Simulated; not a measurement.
# TiBrCl3: geometry optimisation

Method: RKS wB97X-V/def2-SVP; program: unnamed code.

## Step 1: Starting geometry

SMILES `[Cl][Ti]([Cl])([Cl])[Br]`, 5 atoms, charge 0, spin multiplicity 1.

Atoms are counted from 1 here; the program's logs count them from 0.

Bond lengths: Cl1–Ti2 2.172 Å, Ti2–Cl3 2.172 Å, Ti2–Cl4 2.172 Å, Ti2–Br5 2.330 Å. Angles: Cl1–Ti2–Cl3 109.6°, Cl1–Ti2–Cl4 109.7°, Cl1–Ti2–Br5 109.3°, Cl3–Ti2–Cl4 109.6°, Cl3–Ti2–Br5 109.3°, Cl4–Ti2–Br5 109.3°.

Geometry (Å):

```
Cl   -1.0293   -0.2215    1.9015
Ti    0.0062   -0.0487    0.0003
Cl    1.9762   -0.9488    0.1576
Cl   -1.1345   -1.0576   -1.5479
Br    0.2313    2.2030   -0.5529
```

## Step 2: Relaxation

File input.yaml:

```yaml
crystal:
  periodic: [false, false, false]
  atoms:
    - { symbol: Cl, position_ang: [-1.029317, -0.221507, 1.901545] }
    - { symbol: Ti, position_ang: [0.006222, -0.048676, 0.000332] }
    - { symbol: Cl, position_ang: [1.976214, -0.948822, 0.157567] }
    - { symbol: Cl, position_ang: [-1.134488, -1.057648, -1.547922] }
    - { symbol: Br, position_ang: [0.231268, 2.202954, -0.552922] }
basis:
  gaussian: { orbitals: def2-SVP }
hamiltonian:
  xc: { name: wB97X-V }
output:
  forces: true
relax:
  f_tol: 0.003
  max_steps: 120
```

Command:

```bash
$ dft run input.yaml --threads 1 --pin off --max-ram 2560MiB --backend cpu --events-out ev --progress --plain --runs-dir out
```

What time and memory should one allow on 1 thread of Arm Neoverse V1, shared host?

About 2.5 min, with a peak of 0.51 GiB.
